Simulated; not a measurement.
# C2H3FNSi: the cost of one run

Program: an electronic-structure code, Gaussian basis. Level of theory: the settings change from run to run. These are calculated values, not measurements.

### Step 1. The relaxed structure

The geometry comes from an earlier relaxation with PBE0-D4 in a triple-zeta def2 set; it is a stationary point, not always the lowest conformer.

SMILES `C[Si](F)C#N`, 8 atoms, charge 0, spin multiplicity 2.

Atoms are counted from 1 here; the program's logs count them from 0.

Bond lengths: C1–Si2 1.853 Å, C1–H6 1.094 Å, C1–H7 1.091 Å, C1–H8 1.092 Å, Si2–F3 1.597 Å, Si2–C4 1.846 Å, C4–N5 1.154 Å. Angles: Si2–C1–H6 109.6°, Si2–C1–H7 110.9°, Si2–C1–H8 109.8°, H6–C1–H7 108.9°, H6–C1–H8 108.8°, H7–C1–H8 108.8°, C1–Si2–F3 110.8°, C1–Si2–C4 110.0°, F3–Si2–C4 106.7°, Si2–C4–N5 173.9°.

### Step 2. r2SCAN0/aug-cc-pVTZ

Options: charge +1, multiplicity 1, unrestricted orbitals, the search for lower states set to light.

Input file in.yaml:

```yaml
crystal:
  periodic: [false, false, false]
  atoms:
    - {symbol: C, position_ang: [-0.720071, -0.694714, 0.614586]}
    - {symbol: Si, position_ang: [0.648158, 0.537442, 0.407396]}
    - {symbol: F, position_ang: [2.073131, -0.168594, 0.549192]}
    - {symbol: C, position_ang: [0.585762, 1.270804, -1.285939]}
    - {symbol: N, position_ang: [0.501086, 1.829683, -2.291991]}
    - {symbol: H, position_ang: [-0.589714, -1.510998, -0.101938]}
    - {symbol: H, position_ang: [-0.723730, -1.107282, 1.624658]}
    - {symbol: H, position_ang: [-1.682420, -0.213441, 0.428135]}
basis:
  gaussian: {orbitals: aug-cc-pVTZ}
total_charge: 1
magnetization: {spin_polarized: true, initial_magnetization: 0}
hamiltonian: {xc: {name: r2SCAN0}}
scf: {lower_state_search: light}
output: {forces: true}
```

Run with:

```sh
dft run in.yaml --threads 4 --pin off --events-out ev --progress --plain --max-ram 10444MiB
```

What time and memory should one allow on 4 threads of Intel Xeon at 2.80GHz, shared host?

About 9.5 s, with a peak of 1.2 GiB.
